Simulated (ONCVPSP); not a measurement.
# Nickel: generating and testing an ONCV potential

Aim: build the potential from the settings below, then test how well it stands in for the atom: other configurations, scattering, ghost states and the plane-wave cutoff that it needs.

Method: ONCVPSP 4.0.1.1 (patched build), PBE, scalar-relativistic.

## 1. Settings

Typed settings, in words:

| Item | Value |
| --- | --- |
| element | nickel (Ni, Z = 28) |
| type | optimised norm-conserving Vanderbilt (ONCV) |
| frozen core | [Ne] 3s2 |
| valence charge | 16 |
| reference configuration | 3p6 3d8 4s1.75 4p0.25 |
| partial waves | 4s: rc 1.70 bohr, ncon 4, nbas 7, qcut 3.2 1/bohr, 2 projectors, debl 0.7 Ha; 3p+4p: rc 1.05 bohr, ncon 4, nbas 8, qcut 11.9 1/bohr, 2 projectors; 3d: rc 1.60 bohr, ncon 5, nbas 10, qcut 9 1/bohr, 3 projectors, debl 1.7 Ha |
| local potential | polynomial inside 0.95 bohr (lpopt 5, dvloc0 0 Ha) |
| core correction | Teter function fitted to the true core (icmod 2), fcfact 0.5 |

An earlier all-electron run gives the scale for the radii.

All-electron outer shells of the reference configuration (PBE, scalar-relativistic, ld1.x):

```csv
shell,level (eV),outermost node (bohr),outermost maximum (bohr)
2p,-845.20,–,0.16
3s,-111.60,0.30,0.64
3p,-71.93,0.27,0.65
3d,-9.40,–,0.63
4s,-5.99,0.92,2.21
4p,-1.49,1.00,3.14
```

## 2. Generating the potential

File Ni.dat:

```
# ATOM AND REFERENCE CONFIGURATION
# atsym  z   nc   nv     iexc    psfile
  Ni 28.00    4    4        4      upf
#
#   n    l    f
    1    0    2.00
    2    0    2.00
    2    1    6.00
    3    0    2.00
    3    1    6.00
    3    2    8.00
    4    0    1.75
    4    1    0.25
#
# PSEUDOPOTENTIAL AND OPTIMIZATION
# lmax
    2
#
#   l,   rc,      ep,       ncon, nbas, qcut
    0    1.70    0.00    4    7    3.20
    1    1.05    0.00    4    8   11.90
    2    1.60    0.00    5   10    9.00
#
# LOCAL POTENTIAL
# lloc, lpopt,  rc(5),   dvloc0
    4    5    0.95    0.00
#
# VANDERBILT-KLEINMAN-BYLANDER PROJECTORs
# l, nproj, debl
    0    2    0.70
    1    2    3.00
    2    3    1.70
#
# MODEL CORE CHARGE
# icmod, fcfact, rcfact
    2    0.50    1.20
#
# LOG DERIVATIVE ANALYSIS
# epsh1, epsh2, depsh
   -4.00    5.00    0.02
#
# OUTPUT GRID
# rlmax, drl
    6.00    0.01
#
# TEST CONFIGURATIONS
# ncnf
    4
# nvcnf
#   n    l    f
    4
    3    1    6.00
    3    2    8.00
    4    0    2.00
    4    1    0.00
#
    4
    3    1    6.00
    3    2    8.00
    4    0    1.00
    4    1    0.00
#
    4
    3    1    6.00
    3    2    8.00
    4    0    0.00
    4    1    0.00
#
    4
    3    1    6.00
    3    2    8.50
    4    0    1.50
    4    1    0.00
#
```

Started as:

```
$ oncvpsp.x < Ni.dat > Ni.out
```

What the program wrote to Ni.out (without the consistency checks and plot data):

```text
ONCVPSP  (Optimized Norm-Conservinng Vanderbilt PSeudopotential)
scalar-relativistic version 4.0.1.1, modified

#   n    l    f        energy (Ha)
    1    0    2.00    -3.0181292E+02
    2    0    2.00    -3.6100539E+01
    2    1    6.00    -3.1060471E+01
    3    0    2.00    -4.1011710E+00
    3    1    6.00    -2.6433389E+00
    3    2    8.00    -3.4553566E-01
    4    0    1.75    -2.2017916E-01
    4    1    0.25    -5.4610944E-02

Reference configufation results
  iterations    38
  all-electron total energy (Ha)   -1.52049621D+03

Begin loop to  construct optimized pseudo wave functions
and semi-local pseudopoentials for all angular momenta

   Wellstate for l =  0  n =  5
     eigenvalue =   0.4798
     asymptotic potential =   0.9798
     half-point radius =  5.0799

Calculating optimized projector #   1

 for l=   0

    Fraction of norm inside rc  0.142245
    Optimizing pswf for qcut=   3.19 a_B^-1,  ecut=   5.09 Ha
    Residual kinetic energy error=  1.16D-03 Ha

    Energy error per electron        Cutoff
         Ha          eV             Ha
         0.01000     0.27211        3.10
         0.00100     0.02721        5.63
         0.00010     0.00272       36.02
         0.00001     0.00027       45.09

Calculating optimized projector #   2

 for l=   0

    Fraction of norm inside rc  0.112621
    Optimizing pswf for qcut=   3.19 a_B^-1,  ecut=   5.09 Ha
    Residual kinetic energy error=  4.71D-03 Ha

    Energy error per electron        Cutoff
         Ha          eV             Ha
         0.01000     0.27211        4.31
         0.00100     0.02721        6.52
         0.00010     0.00272       15.16
         0.00001     0.00027       57.49

Calculating optimized projector #   1

 for l=   1

    Fraction of norm inside rc  0.822688
    Optimizing pswf for qcut=  11.91 a_B^-1,  ecut=  70.97 Ha
    Residual kinetic energy error=  2.11D-07 Ha

    Energy error per electron        Cutoff
         Ha          eV             Ha
         0.01000     0.27211       32.66
         0.00100     0.02721       41.63
         0.00010     0.00272       49.48
         0.00001     0.00027       55.55

Calculating optimized projector #   2

 for l=   1

    Fraction of norm inside rc  0.011693
    Optimizing pswf for qcut=  11.91 a_B^-1,  ecut=  70.97 Ha
    Residual kinetic energy error=  6.60D-08 Ha

    Energy error per electron        Cutoff
         Ha          eV             Ha
         0.01000     0.27211       17.95
         0.00100     0.02721       28.66
         0.00010     0.00272       37.87
         0.00001     0.00027       45.69

   Wellstate for l =  2  n =  5
     eigenvalue =   1.3545
     asymptotic potential =   1.8545
     half-point radius =  4.4332

   Wellstate for l =  2  n =  5
     eigenvalue =   3.0545
     asymptotic potential =   3.5545
     half-point radius =  2.8455

Calculating optimized projector #   1

 for l=   2

    Fraction of norm inside rc  0.864323
    Optimizing pswf for qcut=   8.99 a_B^-1,  ecut=  40.41 Ha
    Residual kinetic energy error=  2.93D-04 Ha

    Energy error per electron        Cutoff
         Ha          eV             Ha
         0.01000     0.27211       32.29
         0.00100     0.02721       37.54
         0.00010     0.00272       74.20
         0.00001     0.00027      146.31

Calculating optimized projector #   2

 for l=   2

    Fraction of norm inside rc  0.078876
    Optimizing pswf for qcut=   8.99 a_B^-1,  ecut=  40.41 Ha
    Residual kinetic energy error=  3.39D-04 Ha

    Energy error per electron        Cutoff
         Ha          eV             Ha
         0.01000     0.27211       30.73
         0.00100     0.02721       37.47
         0.00010     0.00272       57.34
         0.00001     0.00027      163.31

Calculating optimized projector #   3

 for l=   2

    Fraction of norm inside rc  0.200373
    Optimizing pswf for qcut=   8.99 a_B^-1,  ecut=  40.41 Ha
    Residual kinetic energy error=  2.49D-03 Ha

    Energy error per electron        Cutoff
         Ha          eV             Ha
         0.01000     0.27211       36.34
         0.00100     0.02721       43.68
         0.00010     0.00272       82.91
         0.00001     0.00027      156.92

Construct Vanderbilt / Kleinmman-Bylander projectors

B matrix Hermiticity error, ll=   0
   1   2    2.2685E-05

  Orthonormal projector coefficients  1.6190E+01  4.7663E+00

B matrix Hermiticity error, ll=   1
   1   2    1.6329E-04

  Orthonormal projector coefficients  2.8910E+00 -1.0871E-01

B matrix Hermiticity error, ll=   2
   1   2   -1.4455E-04
   1   3   -3.2510E-04
   2   3   -9.1445E-05

  Orthonormal projector coefficients -2.7630E+01 -5.9290E+00 -2.7363E+00

Model core correction analysis
  based on d2Exc/dn_idn_j

d2excae - all-electron derivatives

   -3.882253D-02   -2.899294D-02   -2.308834D-03   -7.314658D-04
   -2.899318D-02   -2.667282D-02   -6.710175D-03   -2.527620D-03
   -2.308483D-03   -6.708726D-03   -3.255151D-02   -2.420807D-02
   -7.314092D-04   -2.526520D-03   -2.419466D-02   -3.195907D-02

d2excps - pseudofunction derivatives with no core correction

   -4.718873D-02   -3.177663D-02   -1.869765D-03   -9.571049D-04
   -3.177691D-02   -3.026104D-02   -6.764741D-03   -2.492982D-03
   -1.869388D-03   -6.763225D-03   -3.269002D-02   -2.422934D-02
   -9.570818D-04   -2.491874D-03   -2.421605D-02   -3.198549D-02

rms 2nd derivative error    2.486003E-03

amplitude prefactor, scale prefactor
    3.3977    1.5488

d2excps - pseudofunction derivatives with core correction

   -4.058182D-02   -3.026091D-02   -1.848411D-03   -7.891948D-04
   -3.026098D-02   -3.003089D-02   -6.766361D-03   -2.450789D-03
   -1.848030D-03   -6.764845D-03   -3.269000D-02   -2.422862D-02
   -7.891440D-04   -2.449682D-03   -2.421533D-02   -3.198131D-02

rms 2nd derivative error    1.062312E-03

Pseudoatom total energy -122.390848

Diagnostic tests using Vanderbilt-Kleinman-Bylander pseudopotentials
  1 or more projectors used as specified by nproj input data

   l    rcore       rmatch      e in        delta e   norm test  slope test

   0   1.7066364   1.7584536  -0.2201792   0.0000004   1.0000220   1.0000169
run_diag: lschvkbbe ERROR   2   1   0  60  4.79820830E-01  3.81838747E-01
   0   1.7066364   1.7584536   0.4798208  -0.0979821   0.0117061   0.0208321

   1   1.0512465   1.0831647  -2.6433389  -0.0000241   1.0002042   1.0002303
   1   1.0512465   1.0831647  -0.0546109   0.0000035   1.0000842   1.0000982

   2   1.6075378   1.6563462  -0.3455357  -0.0000025   1.0001257   1.0001345
   2   1.6075378   1.6563462   1.3544643   0.0000214   1.0002023   1.0002023
   2   1.6075378   1.6563462   3.0544644   0.0000446   1.0002500   1.0002500

 Testing for bound ghosts
   n   l    E NL Schr. Eq   E Basis Diag.   E Cutoff

       0                       -3.284408     63.65  WARNING - GHOST(-)
   1   0       -0.220179       -0.190755     63.65

   2   1       -2.643363       -2.643135    274.28
   3   1       -0.054607        0.527444    274.28

   3   2       -0.345538       -0.344743    262.42

 Testing for highly-localized positive-energy ghosts
       l    <radius>/rc     E Basis Diag.   E Cutoff

       0        0.627713       17.059085     63.65  WARNING - GHOST(+)

Test configuration 0

   n   l     f        eae           eps        diff
   1   0  2.0000 -301.81291639
   2   0  2.0000  -36.10053925
   2   1  6.0000  -31.06047135
   3   0  2.0000   -4.10117101
   3   1  6.0000   -2.64333894   -2.64336301   -2.41D-05
   3   2  8.0000   -0.34553566   -0.34553815   -2.49D-06
   4   0  1.7500   -0.22017916   -0.22017875    4.18D-07
   4   1  0.2500   -0.05461094   -0.05460742    3.52D-06

    Total energies and differences
      AE_ref= -1.52049621D+03  AE_tst= -1.52049621D+03  dif=  0.00D+00
      PS_ref= -1.22390848D+02  PS_tst= -1.22390848D+02  dif=  6.82D-13
      PSP excitation error= -6.82D-13

Test configuration 1

   n   l     f        eae           eps        diff
   1   0  2.0000 -301.79302479
   2   0  2.0000  -36.08165790
   2   1  6.0000  -31.04152425
   3   0  2.0000   -4.08135507
   3   1  6.0000   -2.62346029   -2.62419798   -7.38D-04
   3   2  8.0000   -0.32611809   -0.32627238   -1.54D-04
   4   0  2.0000   -0.20737762   -0.20734182    3.58D-05

    Total energies and differences
      AE_ref= -1.52049621D+03  AE_tst= -1.52053716D+03  dif= -4.10D-02
      PS_ref= -1.22390848D+02  PS_tst= -1.22431805D+02  dif= -4.10D-02
      PSP excitation error= -1.58D-06

Test configuration 2

   n   l     f        eae           eps        diff
   1   0  2.0000 -302.12970706
   2   0  2.0000  -36.41105929
   2   1  6.0000  -31.37153017
   3   0  2.0000   -4.41610021
   3   1  6.0000   -2.95872329   -2.95700206    1.72D-03
   3   2  8.0000   -0.65871516   -0.65865153    6.36D-05
   4   0  1.0000   -0.48450941   -0.48455247   -4.31D-05

    Total energies and differences
      AE_ref= -1.52049621D+03  AE_tst= -1.52019455D+03  dif=  3.02D-01
      PS_ref= -1.22390848D+02  PS_tst= -1.22089164D+02  dif=  3.02D-01
      PSP excitation error= -3.16D-05

Test configuration 3

psatom: WARNING lschvkbb convergence error n,l,iter=   3   1   4
ea(ii),et,emin,emax -5.917388E-02 -6.509126E-02 -6.509126E-02 -6.509126E-02
run_config: WARNING for fully non-local PS atom, stg. 1
 WARNING no output for configuration 4

Test configuration 4

   n   l     f        eae           eps        diff
   1   0  2.0000 -301.69375365
   2   0  2.0000  -35.97060660
   2   1  6.0000  -30.93160879
   3   0  2.0000   -3.98142585
   3   1  6.0000   -2.52622572   -2.52413367    2.09D-03
   3   2  8.5000   -0.24196908   -0.24237965   -4.11D-04
   4   0  1.5000   -0.18516032   -0.18515223    8.09D-06

    Total energies and differences
      AE_ref= -1.52049621D+03  AE_tst= -1.52058063D+03  dif= -8.44D-02
      PS_ref= -1.22390848D+02  PS_tst= -1.22475426D+02  dif= -8.46D-02
      PSP excitation error=  1.52D-04
```

Wall time 7.1 s (1 thread of Neoverse-N1, shared host).

All-electron and pseudo partial waves u(r) = r·R(r), from the program's wave files:

| r (bohr) | 3p AE | 3p PS | 4s AE | 4s PS |
| --- | --- | --- | --- | --- |
| 0.085 | -0.5375 | 0.0590 | 0.0459 | 0.0087 |
| 0.170 | -0.5637 | 0.2220 | 0.1676 | 0.0177 |
| 0.255 | -0.1060 | 0.4534 | 0.0696 | 0.0274 |
| 0.340 | 0.4261 | 0.7050 | -0.0891 | 0.0388 |
| 0.425 | 0.8400 | 0.9304 | -0.2121 | 0.0530 |
| 0.510 | 1.0935 | 1.0953 | -0.2715 | 0.0710 |
| 0.595 | 1.2062 | 1.1839 | -0.2718 | 0.0935 |
| 0.680 | 1.2168 | 1.1983 | -0.2285 | 0.1204 |
| 0.765 | 1.1619 | 1.1527 | -0.1576 | 0.1510 |
| 0.850 | 1.0703 | 1.0674 | -0.0722 | 0.1844 |
| 0.935 | 0.9617 | 0.9612 | 0.0187 | 0.2198 |
| 1.020 | 0.8489 | 0.8487 | 0.1087 | 0.2566 |
| 1.105 | 0.7396 | 0.7395 | 0.1940 | 0.2949 |
| 1.190 | 0.6380 | 0.6379 | 0.2723 | 0.3350 |
| 1.275 | 0.5463 | 0.5462 | 0.3427 | 0.3771 |
| 1.360 | 0.4649 | 0.4648 | 0.4046 | 0.4204 |
| 1.445 | 0.3938 | 0.3937 | 0.4582 | 0.4637 |
| 1.530 | 0.3323 | 0.3323 | 0.5037 | 0.5050 |
| 1.615 | 0.2796 | 0.2795 | 0.5418 | 0.5419 |
| 1.700 | 0.2346 | 0.2345 | 0.5730 | 0.5730 |
| 1.785 | 0.1965 | 0.1964 | 0.5979 | 0.5979 |
| 1.870 | 0.1642 | 0.1642 | 0.6172 | 0.6172 |
| 1.955 | 0.1371 | 0.1370 | 0.6314 | 0.6314 |
| 2.040 | 0.1143 | 0.1142 | 0.6410 | 0.6410 |
| 2.125 | 0.0952 | 0.0951 | 0.6467 | 0.6467 |
| 2.210 | 0.0792 | 0.0791 | 0.6488 | 0.6488 |

Densities times 4π (e/bohr³); a dash where the program caps the true core:

| r (bohr) | pseudo valence | true core | model core |
| --- | --- | --- | --- |
| 0.085 | 2.946 | – | 125 |
| 0.255 | 21.54 | – | 79.02 |
| 0.425 | 39.95 | 33.04 | 30.16 |
| 0.595 | 42.54 | 10.66 | 6.151 |
| 0.765 | 30.73 | 5.076 | 0.4723 |
| 0.935 | 16.62 | 2.077 | 0.0008315 |
| 1.105 | 7.601 | 0.7714 | 0.002223 |
| 1.275 | 3.511 | 0.2733 | 2.312e-06 |
| 1.445 | 1.869 | 0.09455 | 9.638e-05 |
| 1.615 | 1.114 | 0.03245 | 1.687e-06 |
| 1.785 | 0.7177 | 0.01107 | 8.695e-06 |
| 1.955 | 0.4917 | 0.003782 | 0 |
| 2.125 | 0.3525 | 0.001295 | 0 |

## 3. Transferability, from the output's test configurations

1 test gave no usable energy difference (3p6 3d8 4s0 4p0).

The tests as a table, with energies relative to 3p6 3d8 4s1.75 4p0.25.

| valence configuration | charge | ΔE all-electron (eV) | error AE − PS (meV) |
| --- | --- | --- | --- |
| 3p6 3d8 4s2 4p0 | 0 | -1.115 | 0.0 |
| 3p6 3d8 4s1 4p0 | +1 | 8.208 | -0.9 |
| 3p6 3d8.5 4s1.5 4p0 | 0 | -2.297 | +4.1 |

## 4. Logarithmic derivatives

Taken from the files of the generation run. The phase is arctan(r·R′/R) of the radial function R, unwrapped, with energies in Ha. A pole is an energy at which the radial function vanishes at the test radius. The pseudo phase is shifted by a multiple of π to meet the all-electron one at the reference energy. Levels narrower than the energy grid can be missing from the poles. The last column is the largest difference on the grid between −0.5 and +0.5 Ha.

| channel | radius (bohr) | reference (Ha) | poles AE | poles PS | window around the reference with phases within 0.05 rad (Ha) | largest difference near zero (rad) |
| --- | --- | --- | --- | --- | --- | --- |
| s | 1.73 | -0.22 | 3.52 | -3.24, 3.59 | above -2.9 | 0.000 |
| p | 1.06 | -0.05 | -0.71 | -0.71 | the whole range | 0.000 |
| d | 1.63 | -0.35 | 0.02 | 0.02 | the whole range | 0.000 |

Phases (rad) along the scan:

| E (Ha) | s AE | s PS | p AE | p PS |
| --- | --- | --- | --- | --- |
| -3.98 | 1.491 | 4.381 | -0.344 | -0.344 |
| -3.50 | 1.326 | 4.192 | -0.778 | -0.778 |
| -3.02 | 1.266 | 1.335 | -1.069 | -1.069 |
| -2.54 | 1.208 | 1.224 | -1.253 | -1.253 |
| -2.06 | 1.133 | 1.139 | -1.374 | -1.374 |
| -1.58 | 1.020 | 1.022 | -1.460 | -1.460 |
| -1.10 | 0.825 | 0.826 | -1.526 | -1.526 |
| -0.62 | 0.446 | 0.446 | -1.580 | -1.580 |
| -0.14 | -0.213 | -0.213 | -1.625 | -1.625 |
| 0.34 | -0.807 | -0.807 | -1.666 | -1.666 |
| 0.82 | -1.122 | -1.122 | -1.705 | -1.705 |
| 1.30 | -1.288 | -1.288 | -1.743 | -1.743 |
| 1.78 | -1.388 | -1.387 | -1.783 | -1.783 |
| 2.26 | -1.456 | -1.455 | -1.825 | -1.825 |
| 2.74 | -1.507 | -1.504 | -1.872 | -1.872 |
| 3.22 | -1.548 | -1.544 | -1.926 | -1.927 |
| 3.70 | -1.584 | -1.579 | -1.992 | -1.992 |
| 4.18 | -1.619 | -1.610 | -2.075 | -2.076 |
| 4.66 | -1.654 | -1.640 | -2.183 | -2.184 |

## 5. Convergence and ghost test

Read off the output, the cutoffs (Ha) at which the residual kinetic energy of the hardest occupied pseudo-wave falls to 1 and 0.1 mHa per electron: 42 Ha and 74 Ha.

The program's own ghost test: GHOST(-) flagged for s at -89.4 eV; GHOST(+) flagged for s at 464.2 eV.

Cutoff (Ha) at which the first wave of each channel reaches a given error (Ha per electron):

| error | s | p | d |
| --- | --- | --- | --- |
| 1.0e-02 | 3.1 | 32.7 | 32.3 |
| 3.2e-03 | 4.1 | 37.5 | 34.9 |
| 1.0e-03 | 5.6 | 41.6 | 37.5 |
| 3.2e-04 | 18.4 | 45.9 | 40.2 |
| 1.0e-04 | 36.0 | 49.5 | 74.2 |
| 3.2e-05 | 41.0 | 52.8 | 133.9 |
| 1.0e-05 | 45.1 | 55.6 | 146.3 |

## 6. Outcome

```
                                                quantity                                                value
  cutoffs for 1 and 0.1 mHa per electron, occupied waves                                      42 Ha and 74 Ha
                                            bound ghosts                                       s at -89.37 eV
                                          GHOST(+) flags                                          s at 464 eV
                            largest test error (AE − PS)  +4.1 meV, for 3p6 3d8.5 4s1.5 4p0 (1 test unsolved)
largest phase difference near zero energy, channels read                                            0.000 rad
 rms error of d²Exc/dn², without and with the model core                                    2.49 and 1.06 mHa
```

**Reading.** A bound ghost (s) makes it unfit for use: electrons can fall into a state that the atom doesn't have. The worst unpolarised test, 3p6 3d8.5 4s1.5 4p0, is off by 4.1 meV on 2.3 eV; by total energies transferability rates as very good where solved. Atomic tests can pass in spite of a ghost, since they solve only for the levels asked. Of the tests 1 gave no usable energy difference, which is a warning in itself. By its cutoff, 42 Ha for the looser tolerance, it is hard. Near zero energy the phases of the channels with partial waves agree within 0.001 rad. The pseudo curves have a pole with no partner nearby in the atom's: s at -3.24 Ha. The program also flags highly localised states, GHOST(+) (s). These are tests on the free atom; a crystal test is still owed.
